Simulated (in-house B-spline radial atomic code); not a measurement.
# Fr⁺: a fraction of an electron removed from 5p

How does the BHandHLYP energy of Fr⁺ change when part of an electron is removed from 5p?

Program: in-house B-spline radial atomic code version 1. Level of theory: scalar-relativistic (spin-free one-electron X2C) BHandHLYP, spin-polarised, spherical fractional occupations, Fermi nucleus, basis-set limit. These are calculated values, not measurements, unless marked.

### 1 Starting point

| Property | Result |
| --- | --- |
| element | francium (Z = 87) |
| charge | +1 |
| electrons | 86 |
| configuration | [Xe] 4f14 5d10 6s2 6p6 |
| Hamiltonian | scalar-relativistic (X2C) |
| nucleus | Fermi, rms radius 5.695 fm |

The outer shells:

[Xe] 4f14 5d10 6s2 6p6
```
[Xe] core
4f [↑↓][↑↓][↑↓][↑↓][↑↓][↑↓][↑↓]
5d [↑↓][↑↓][↑↓][↑↓][↑↓]
6s [↑↓]
6p [↑↓][↑↓][↑↓]
```

Where spins are not typed, each open shell is filled with up spins first.

### 2 The start, at fraction 0

Input settings:

```ini
Z = 87
electrons = 86.0
configuration = [Xe] 4f14 5d10 6s2 6p6
hamiltonian = x2c
method = bhandhlyp
spin_polarised = True
nucleus = fermi
rms_radius = 5.6951
mass_number = 223
atomic_mass = 223.019734241
speed_of_light = 137.035999084
```

Results of the run (chosen fields of its result record, rounded):

```text
{
  "status": "converged",
  "scf [iteration, energy, orbital gradient]": [
    [1, -24263.1436674, 1.13],
    [2, -24264.6505698, 0.108],
    [3, -24264.821773, 0.0306],
    [4, -24264.8340185, 0.0133],
    [5, -24264.8354574, 0.00236],
    [6, -24264.8356206, 0.000653],
    [7, -24264.835627, 2.34e-05],
    [8, -24264.835627, 6.94e-06],
    [9, -24264.835627, 1.95e-06],
    [10, -24264.835627, 1.47e-07]
  ],
  "energy [hartree]": {"total": -24264.835627, "kinetic": 28924.3830743, "nuclear": -61962.0260298, "coulomb": 9211.28101452, "exact_exchange": -216.045522648, "xc": -222.428163371},
  "orbitals [hartree, bohr; up spins, the down spins are equal]": [
    ["name", "occ", "eps", "<r>", "<r^2>", "<1/r>", "r_max"],
    ["1s up", 1.0, -3723.5402, 0.013892, 0.00027625, 126.63, 0.0079071],
    ["2s up", 1.0, -684.31352, 0.061236, 0.0045129, 30.069, 0.052303],
    ["2p up", 3.0, -582.3507, 0.056431, 0.0039169, 22.992, 0.043473],
    ["3s up", 1.0, -170.42947, 0.15972, 0.029346, 10.697, 0.14838],
    ["3p up", 3.0, -141.33814, 0.16235, 0.030699, 8.8495, 0.14916],
    ["3d up", 5.0, -112.14255, 0.14837, 0.02576, 8.076, 0.12202],
    ["4s up", 1.0, -42.174609, 0.35001, 0.13838, 4.4749, 0.33217],
    ["4p up", 3.0, -32.516445, 0.37326, 0.1584, 3.8171, 0.35101],
    ["4d up", 5.0, -21.508243, 0.39088, 0.17609, 3.3947, 0.35646],
    ["5s up", 1.0, -8.8593513, 0.75359, 0.63491, 1.889, 0.70662],
    ["5p up", 3.0, -5.9381015, 0.84671, 0.80537, 1.5976, 0.78133],
    ["4f up", 7.0, -9.7387273, 0.39695, 0.18596, 3.018, 0.31488],
    ["5d up", 5.0, -2.5276143, 1.0347, 1.2223, 1.2702, 0.90771],
    ["6s up", 1.0, -1.3979863, 1.7838, 3.5705, 0.73758, 1.5938],
    ["6p up", 3.0, -0.73537272, 2.2305, 5.6293, 0.57337, 1.927]
  ],
  "sum_r [bohr^k]": {"-1": 745.632, "1": 49.55715, "2": 65.36679}
}
```

Wall time 0.4 s (1 thread, shared host).

### 3 0.04 electron removed from 5p

Changes to the settings of step 2:

```diff
@@ -1,4 +1,4 @@
 Z = 87
-electrons = 86.0
-configuration = [Xe] 4f14 5d10 6s2 6p6
+electrons = 85.96
+configuration = [Kr] 4d10 4f14 5s2 5p5.96 5d10 6s2 6p6
 hamiltonian = x2c
```

Main fields:

```text
{
  "status": "converged",
  "scf [iteration, energy, orbital gradient]": [
    [1, -24262.8714019, 1.14],
    [2, -24264.4147459, 0.12],
    [3, -24264.5833567, 0.0307],
    [4, -24264.5960661, 0.0133],
    [5, -24264.5975588, 0.00268],
    [6, -24264.5977291, 0.000707],
    [7, -24264.5977354, 2.21e-05],
    [8, -24264.5977354, 5.29e-06],
    [9, -24264.5977354, 2.2e-06],
    [10, -24264.5977354, 1.41e-07]
  ],
  "energy [hartree]": {"total": -24264.5977354, "kinetic": 28924.117258, "nuclear": -61959.1107007, "coulomb": 9208.81360363, "exact_exchange": -216.009398435, "xc": -222.408497885},
  "orbitals [hartree, bohr; first row names the columns]": [
    ["name", "occ", "eps", "<r>"],
    ["1s up", 1.0, -3723.5738, 0.013892],
    ["1s down", 1.0, -3723.5733, 0.013892],
    ["2s up", 1.0, -684.34571, 0.061236],
    ["2s down", 1.0, -684.34542, 0.061236],
    ["2p up", 3.0, -582.38306, 0.056431],
    ["2p down", 3.0, -582.38256, 0.056431],
    ["3s up", 1.0, -170.46098, 0.15972],
    ["3s down", 1.0, -170.46057, 0.15972],
    ["3p up", 3.0, -141.36968, 0.16235],
    ["3p down", 3.0, -141.36914, 0.16235],
    ["3d up", 5.0, -112.17408, 0.14837],
    ["3d down", 5.0, -112.17375, 0.14837],
    ["4s up", 1.0, -42.205731, 0.35],
    ["4s down", 1.0, -42.204821, 0.35],
    ["4p up", 3.0, -32.547483, 0.37326],
    ["4p down", 3.0, -32.546474, 0.37326],
    ["4d up", 5.0, -21.53919, 0.39087],
    ["4d down", 5.0, -21.538486, 0.39086],
    ["4f up", 7.0, -9.7695407, 0.39693],
    ["4f down", 7.0, -9.7689415, 0.39691],
    ["5s up", 1.0, -8.8884325, 0.75344],
    ["5s down", 1.0, -8.8825189, 0.75343],
    ["5p up", 3.0, -5.9659844, 0.84641],
    ["5p down", 2.96, -5.9564875, 0.84655],
    ["5d up", 5.0, -2.5530045, 1.0338],
    ["5d down", 5.0, -2.550062, 1.0341],
    ["6s up", 1.0, -1.4164319, 1.7807],
    ["6s down", 1.0, -1.4160233, 1.781],
    ["6p up", 3.0, -0.75115531, 2.2234],
    ["6p down", 3.0, -0.75089518, 2.2238]
  ],
  "sum_r [bohr^k]": {"-1": 745.5986, "1": 49.46593, "2": 65.06488},
  "energy_minus_base [hartree]": 0.237891556
}
```

It took 0.3 s on 1 thread, shared host.

energy_minus_base is the energy less that of the reference run.

### 4 0.14 electron removed from 5p

Changes to the settings of step 3:

```diff
@@ -1,4 +1,4 @@
 Z = 87
-electrons = 85.96
-configuration = [Kr] 4d10 4f14 5s2 5p5.96 5d10 6s2 6p6
+electrons = 85.86
+configuration = [Kr] 4d10 4f14 5s2 5p5.86 5d10 6s2 6p6
 hamiltonian = x2c
```

Main fields:

```text
{
  "status": "converged",
  "scf [iteration, energy, orbital gradient]": [
    [1, -24262.1848224, 1.14],
    [2, -24263.8198408, 0.113],
    [3, -24263.9840849, 0.0307],
    [4, -24263.997955, 0.0134],
    [5, -24263.999582, 0.0028],
    [6, -24263.99977, 0.000688],
    [7, -24263.9997763, 1.88e-05],
    [8, -24263.9997763, 1.55e-06],
    [9, -24263.9997763, 2.53e-07]
  ],
  "energy [hartree]": {"total": -24263.9997763, "kinetic": 28923.4493376, "nuclear": -61951.7886394, "coulomb": 9202.61893902, "exact_exchange": -215.920222722, "xc": -222.359190841},
  "orbitals [hartree, bohr; first row names the columns]": [
    ["name", "occ", "eps", "<r>"],
    ["1s up", 1.0, -3723.6583, 0.013892],
    ["1s down", 1.0, -3723.6565, 0.013892],
    ["2s up", 1.0, -684.42658, 0.061236],
    ["2s down", 1.0, -684.42557, 0.061236],
    ["2p up", 3.0, -582.46434, 0.05643],
    ["2p down", 3.0, -582.46259, 0.056431],
    ["3s up", 1.0, -170.54014, 0.15972],
    ["3s down", 1.0, -170.53871, 0.15972],
    ["3p up", 3.0, -141.44889, 0.16235],
    ["3p down", 3.0, -141.44699, 0.16235],
    ["3d up", 5.0, -112.25326, 0.14837],
    ["3d down", 5.0, -112.25211, 0.14837],
    ["4s up", 1.0, -42.2839, 0.35],
    ["4s down", 1.0, -42.280713, 0.35],
    ["4p up", 3.0, -32.625439, 0.37325],
    ["4p down", 3.0, -32.621906, 0.37326],
    ["4d up", 5.0, -21.616919, 0.39085],
    ["4d down", 5.0, -21.614454, 0.39083],
    ["4f up", 7.0, -9.8469354, 0.39688],
    ["4f down", 7.0, -9.8448369, 0.39683],
    ["5s up", 1.0, -8.9614722, 0.75305],
    ["5s down", 1.0, -8.9407656, 0.75303],
    ["5p up", 3.0, -6.0360266, 0.84566],
    ["5p down", 2.86, -6.0027682, 0.84613],
    ["5d up", 5.0, -2.6168289, 1.0314],
    ["5d down", 5.0, -2.6065069, 1.0325],
    ["6s up", 1.0, -1.4628492, 1.7729],
    ["6s down", 1.0, -1.4614073, 1.7739],
    ["6p up", 3.0, -0.7909288, 2.2061],
    ["6p down", 3.0, -0.79000316, 2.2076]
  ],
  "sum_r [bohr^k]": {"-1": 745.5147, "1": 49.2405, "2": 64.32785},
  "energy_minus_base [hartree]": 0.835850675
}
```

Run time: 0.28 s. Hardware: 1 thread, shared host.

### 5 0.35 electron removed from 5p

Changes to the settings of step 4:

```diff
@@ -1,4 +1,4 @@
 Z = 87
-electrons = 85.86
-configuration = [Kr] 4d10 4f14 5s2 5p5.86 5d10 6s2 6p6
+electrons = 85.65
+configuration = [Kr] 4d10 4f14 5s2 5p5.65 5d10 6s2 6p6
 hamiltonian = x2c
```

Main fields:

```text
{
  "status": "converged",
  "scf [iteration, energy, orbital gradient]": [
    [1, -24260.72403, 1.14],
    [2, -24262.5473134, 0.0994],
    [3, -24262.7105001, 0.0308],
    [4, -24262.7267454, 0.0134],
    [5, -24262.7286434, 0.00302],
    [6, -24262.7288675, 0.000635],
    [7, -24262.7288738, 1.77e-05],
    [8, -24262.7288738, 1.02e-05],
    [9, -24262.7288738, 8.34e-07]
  ],
  "energy [hartree]": {"total": -24262.7288738, "kinetic": 28922.0307639, "nuclear": -61936.2588467, "coulomb": 9189.49248305, "exact_exchange": -215.738268036, "xc": -222.255005993},
  "orbitals [hartree, bohr; first row names the columns]": [
    ["name", "occ", "eps", "<r>"],
    ["1s up", 1.0, -3723.8373, 0.013892],
    ["1s down", 1.0, -3723.833, 0.013892],
    ["2s up", 1.0, -684.59813, 0.061236],
    ["2s down", 1.0, -684.59559, 0.061236],
    ["2p up", 3.0, -582.63676, 0.05643],
    ["2p down", 3.0, -582.63238, 0.05643],
    ["3s up", 1.0, -170.70805, 0.15972],
    ["3s down", 1.0, -170.70447, 0.15972],
    ["3p up", 3.0, -141.61692, 0.16235],
    ["3p down", 3.0, -141.61217, 0.16235],
    ["3d up", 5.0, -112.42125, 0.14837],
    ["3d down", 5.0, -112.41835, 0.14837],
    ["4s up", 1.0, -42.449704, 0.34998],
    ["4s down", 1.0, -42.441724, 0.35],
    ["4p up", 3.0, -32.790793, 0.37323],
    ["4p down", 3.0, -32.781945, 0.37325],
    ["4d up", 5.0, -21.781789, 0.39082],
    ["4d down", 5.0, -21.775617, 0.39076],
    ["4f up", 7.0, -10.011103, 0.39679],
    ["4f down", 7.0, -10.00585, 0.39665],
    ["5s up", 1.0, -9.1163784, 0.75224],
    ["5s down", 1.0, -9.0645647, 0.75219],
    ["5p up", 3.0, -6.1846305, 0.84408],
    ["5p down", 2.65, -6.1013824, 0.84526],
    ["5d up", 5.0, -2.7524398, 1.0266],
    ["5d down", 5.0, -2.7265123, 1.0291],
    ["6s up", 1.0, -1.5616988, 1.7571],
    ["6s down", 1.0, -1.5580323, 1.7594],
    ["6p up", 3.0, -0.87589143, 2.1716],
    ["6p down", 3.0, -0.87349767, 2.175]
  ],
  "sum_r [bohr^k]": {"-1": 745.3367, "1": 48.77866, "2": 62.85655},
  "energy_minus_base [hartree]": 2.10675317
}
```

Run time: 0.28 s. Hardware: 1 thread, shared host.

### 6 0.38 electron removed from 5p

Changes to the settings of step 5:

```diff
@@ -1,4 +1,4 @@
 Z = 87
-electrons = 85.65
-configuration = [Kr] 4d10 4f14 5s2 5p5.65 5d10 6s2 6p6
+electrons = 85.62
+configuration = [Kr] 4d10 4f14 5s2 5p5.62 5d10 6s2 6p6
 hamiltonian = x2c
```

Main fields:

```text
{
  "status": "converged",
  "scf [iteration, energy, orbital gradient]": [
    [1, -24260.512254, 1.14],
    [2, -24262.3629592, 0.0974],
    [3, -24262.5268559, 0.0308],
    [4, -24262.5434461, 0.0134],
    [5, -24262.5453833, 0.00305],
    [6, -24262.5456127, 0.000627],
    [7, -24262.5456189, 1.96e-05],
    [8, -24262.5456189, 1.12e-05],
    [9, -24262.5456189, 7.66e-07]
  ],
  "energy [hartree]": {"total": -24262.5456189, "kinetic": 28921.8264177, "nuclear": -61934.0239942, "coulomb": 9187.60488283, "exact_exchange": -215.712868458, "xc": -222.240056739},
  "orbitals [hartree, bohr; first row names the columns]": [
    ["name", "occ", "eps", "<r>"],
    ["1s up", 1.0, -3723.8631, 0.013892],
    ["1s down", 1.0, -3723.8584, 0.013892],
    ["2s up", 1.0, -684.62282, 0.061236],
    ["2s down", 1.0, -684.62006, 0.061236],
    ["2p up", 3.0, -582.66158, 0.05643],
    ["2p down", 3.0, -582.65682, 0.05643],
    ["3s up", 1.0, -170.73222, 0.15972],
    ["3s down", 1.0, -170.72833, 0.15972],
    ["3p up", 3.0, -141.64111, 0.16234],
    ["3p down", 3.0, -141.63594, 0.16235],
    ["3d up", 5.0, -112.44542, 0.14837],
    ["3d down", 5.0, -112.44228, 0.14837],
    ["4s up", 1.0, -42.473566, 0.34998],
    ["4s down", 1.0, -42.4649, 0.35],
    ["4p up", 3.0, -32.81459, 0.37322],
    ["4p down", 3.0, -32.804981, 0.37325],
    ["4d up", 5.0, -21.805516, 0.39082],
    ["4d down", 5.0, -21.798814, 0.39075],
    ["4f up", 7.0, -10.03473, 0.39677],
    ["4f down", 7.0, -10.029025, 0.39663],
    ["5s up", 1.0, -9.1386698, 0.75213],
    ["5s down", 1.0, -9.0824075, 0.75207],
    ["5p up", 3.0, -6.2060208, 0.84386],
    ["5p down", 2.62, -6.1156212, 0.84514],
    ["5d up", 5.0, -2.7719812, 1.0259],
    ["5d down", 5.0, -2.7438124, 1.0286],
    ["6s up", 1.0, -1.5759674, 1.7548],
    ["6s down", 1.0, -1.571977, 1.7574],
    ["6p up", 3.0, -0.88818368, 2.1668],
    ["6p down", 3.0, -0.88557241, 2.1705]
  ],
  "sum_r [bohr^k]": {"-1": 745.3111, "1": 48.71388, "2": 62.65419},
  "energy_minus_base [hartree]": 2.29000804
}
```

It took 0.28 s on 1 thread, shared host.

### 7 0.5 electron removed from 5p

Changes to the settings of step 6:

```diff
@@ -1,4 +1,4 @@
 Z = 87
-electrons = 85.62
-configuration = [Kr] 4d10 4f14 5s2 5p5.62 5d10 6s2 6p6
+electrons = 85.5
+configuration = [Kr] 4d10 4f14 5s2 5p5.5 5d10 6s2 6p6
 hamiltonian = x2c
```

Main fields:

```text
{
  "status": "converged",
  "scf [iteration, energy, orbital gradient]": [
    [1, -24259.6632484, 1.14],
    [2, -24261.6197231, 0.0896],
    [3, -24261.7880338, 0.0309],
    [4, -24261.8059671, 0.0135],
    [5, -24261.8080551, 0.00315],
    [6, -24261.8083049, 0.000591],
    [7, -24261.808311, 2.81e-05],
    [8, -24261.8083111, 1.35e-05],
    [9, -24261.8083111, 6.05e-07]
  ],
  "energy [hartree]": {"total": -24261.8083111, "kinetic": 28921.0044259, "nuclear": -61925.0439974, "coulomb": 9180.02411836, "exact_exchange": -215.612760317, "xc": -222.180097659},
  "orbitals [hartree, bohr; first row names the columns]": [
    ["name", "occ", "eps", "<r>"],
    ["1s up", 1.0, -3723.9666, 0.013892],
    ["1s down", 1.0, -3723.9605, 0.013892],
    ["2s up", 1.0, -684.72203, 0.061236],
    ["2s down", 1.0, -684.7184, 0.061236],
    ["2p up", 3.0, -582.7613, 0.05643],
    ["2p down", 3.0, -582.75503, 0.05643],
    ["3s up", 1.0, -170.82933, 0.15972],
    ["3s down", 1.0, -170.82421, 0.15972],
    ["3p up", 3.0, -141.73829, 0.16234],
    ["3p down", 3.0, -141.73149, 0.16235],
    ["3d up", 5.0, -112.54258, 0.14837],
    ["3d down", 5.0, -112.53844, 0.14837],
    ["4s up", 1.0, -42.569446, 0.34997],
    ["4s down", 1.0, -42.558032, 0.34999],
    ["4p up", 3.0, -32.910209, 0.37321],
    ["4p down", 3.0, -32.897553, 0.37325],
    ["4d up", 5.0, -21.900855, 0.3908],
    ["4d down", 5.0, -21.892029, 0.39071],
    ["4f up", 7.0, -10.129666, 0.39672],
    ["4f down", 7.0, -10.122155, 0.39653],
    ["5s up", 1.0, -9.2282321, 0.75166],
    ["5s down", 1.0, -9.1541634, 0.75159],
    ["5p up", 3.0, -6.2919766, 0.84297],
    ["5p down", 2.5, -6.1729454, 0.84464],
    ["5d up", 5.0, -2.8505586, 1.0232],
    ["5d down", 5.0, -2.8133951, 1.0267],
    ["6s up", 1.0, -1.6334012, 1.746],
    ["6s down", 1.0, -1.6280999, 1.7494],
    ["6p up", 3.0, -0.93773091, 2.1482],
    ["6p down", 3.0, -0.93423025, 2.1529]
  ],
  "sum_r [bohr^k]": {"-1": 745.2081, "1": 48.4576, "2": 61.86295},
  "energy_minus_base [hartree]": 3.02731591
}
```

It took 0.28 s on 1 thread, shared host.

### 8 0.59 electron removed from 5p

Changes to the settings of step 7:

```diff
@@ -1,4 +1,4 @@
 Z = 87
-electrons = 85.5
-configuration = [Kr] 4d10 4f14 5s2 5p5.5 5d10 6s2 6p6
+electrons = 85.41
+configuration = [Kr] 4d10 4f14 5s2 5p5.41 5d10 6s2 6p6
 hamiltonian = x2c
```

Main fields:

```text
{
  "status": "converged",
  "scf [iteration, energy, orbital gradient]": [
    [1, -24259.0223832, 1.13],
    [2, -24261.0560703, 0.0838],
    [3, -24261.2293976, 0.0309],
    [4, -24261.2483275, 0.0135],
    [5, -24261.2505257, 0.00322],
    [6, -24261.2507907, 0.000562],
    [7, -24261.2507967, 3.51e-05],
    [8, -24261.2507967, 1.44e-05],
    [9, -24261.2507968, 6.83e-07]
  ],
  "energy [hartree]": {"total": -24261.2507968, "kinetic": 28920.3831217, "nuclear": -61918.2671539, "coulomb": 9174.30745194, "exact_exchange": -215.539252122, "xc": -222.134964309},
  "orbitals [hartree, bohr; first row names the columns]": [
    ["name", "occ", "eps", "<r>"],
    ["1s up", 1.0, -3724.0448, 0.013892],
    ["1s down", 1.0, -3724.0375, 0.013892],
    ["2s up", 1.0, -684.79691, 0.061236],
    ["2s down", 1.0, -684.79262, 0.061236],
    ["2p up", 3.0, -582.83656, 0.05643],
    ["2p down", 3.0, -582.82915, 0.05643],
    ["3s up", 1.0, -170.90262, 0.15972],
    ["3s down", 1.0, -170.89657, 0.15972],
    ["3p up", 3.0, -141.81163, 0.16234],
    ["3p down", 3.0, -141.8036, 0.16235],
    ["3d up", 5.0, -112.6159, 0.14837],
    ["3d down", 5.0, -112.61102, 0.14837],
    ["4s up", 1.0, -42.641802, 0.34997],
    ["4s down", 1.0, -42.628323, 0.34999],
    ["4p up", 3.0, -32.982368, 0.3732],
    ["4p down", 3.0, -32.967421, 0.37324],
    ["4d up", 5.0, -21.972803, 0.39078],
    ["4d down", 5.0, -21.962381, 0.39068],
    ["4f up", 7.0, -10.201312, 0.39668],
    ["4f down", 7.0, -10.192443, 0.39645],
    ["5s up", 1.0, -9.2958121, 0.75132],
    ["5s down", 1.0, -9.2083758, 0.75123],
    ["5p up", 3.0, -6.3568495, 0.8423],
    ["5p down", 2.41, -6.2163175, 0.84426],
    ["5d up", 5.0, -2.9099158, 1.0212],
    ["5d down", 5.0, -2.8659752, 1.0253],
    ["6s up", 1.0, -1.6768474, 1.7395],
    ["6s down", 1.0, -1.6705468, 1.7434],
    ["6p up", 3.0, -0.97528207, 2.1347],
    ["6p down", 3.0, -0.97109412, 2.1401]
  ],
  "sum_r [bohr^k]": {"-1": 745.1305, "1": 48.26826, "2": 61.28771},
  "energy_minus_base [hartree]": 3.58483021
}
```

It took 0.28 s on 1 thread, shared host.

### 9 0.67 electron removed from 5p

Changes to the settings of step 8:

```diff
@@ -1,4 +1,4 @@
 Z = 87
-electrons = 85.41
-configuration = [Kr] 4d10 4f14 5s2 5p5.41 5d10 6s2 6p6
+electrons = 85.33
+configuration = [Kr] 4d10 4f14 5s2 5p5.33 5d10 6s2 6p6
 hamiltonian = x2c
```

Main fields:

```text
{
  "status": "converged",
  "scf [iteration, energy, orbital gradient]": [
    [1, -24258.4469908, 1.13],
    [2, -24260.5503642, 0.081],
    [3, -24260.7295186, 0.0309],
    [4, -24260.7493571, 0.0135],
    [5, -24260.7516557, 0.00327],
    [6, -24260.7519343, 0.000535],
    [7, -24260.7519403, 4.18e-05],
    [8, -24260.7519403, 1.46e-05],
    [9, -24260.7519403, 7.18e-07]
  ],
  "energy [hartree]": {"total": -24260.7519403, "kinetic": 28919.827384, "nuclear": -61912.2137662, "coulomb": 9169.20422422, "exact_exchange": -215.475049932, "xc": -222.094732498},
  "orbitals [hartree, bohr; first row names the columns]": [
    ["name", "occ", "eps", "<r>"],
    ["1s up", 1.0, -3724.1146, 0.013892],
    ["1s down", 1.0, -3724.1063, 0.013892],
    ["2s up", 1.0, -684.8638, 0.061236],
    ["2s down", 1.0, -684.85893, 0.061235],
    ["2p up", 3.0, -582.90378, 0.05643],
    ["2p down", 3.0, -582.89537, 0.05643],
    ["3s up", 1.0, -170.96809, 0.15972],
    ["3s down", 1.0, -170.96122, 0.15972],
    ["3p up", 3.0, -141.87715, 0.16234],
    ["3p down", 3.0, -141.86802, 0.16235],
    ["3d up", 5.0, -112.6814, 0.14837],
    ["3d down", 5.0, -112.67585, 0.14837],
    ["4s up", 1.0, -42.706433, 0.34996],
    ["4s down", 1.0, -42.691116, 0.34999],
    ["4p up", 3.0, -33.046822, 0.3732],
    ["4p down", 3.0, -33.029837, 0.37324],
    ["4d up", 5.0, -22.037068, 0.39077],
    ["4d down", 5.0, -22.025226, 0.39065],
    ["4f up", 7.0, -10.265308, 0.39664],
    ["4f down", 7.0, -10.255231, 0.39638],
    ["5s up", 1.0, -9.3561702, 0.75101],
    ["5s down", 1.0, -9.2568423, 0.75091],
    ["5p up", 3.0, -6.4147998, 0.84171],
    ["5p down", 2.33, -6.2551365, 0.84393],
    ["5d up", 5.0, -2.962976, 1.0194],
    ["5d down", 5.0, -2.9129892, 1.024],
    ["6s up", 1.0, -1.7157275, 1.7338],
    ["6s down", 1.0, -1.7085271, 1.7382],
    ["6p up", 3.0, -1.0089367, 2.123],
    ["6p down", 3.0, -1.0041233, 2.129]
  ],
  "sum_r [bohr^k]": {"-1": 745.0611, "1": 48.10192, "2": 60.78876},
  "energy_minus_base [hartree]": 4.08368662
}
```

Run time: 0.28 s. Hardware: 1 thread, shared host.

[end of part 1 of 2]
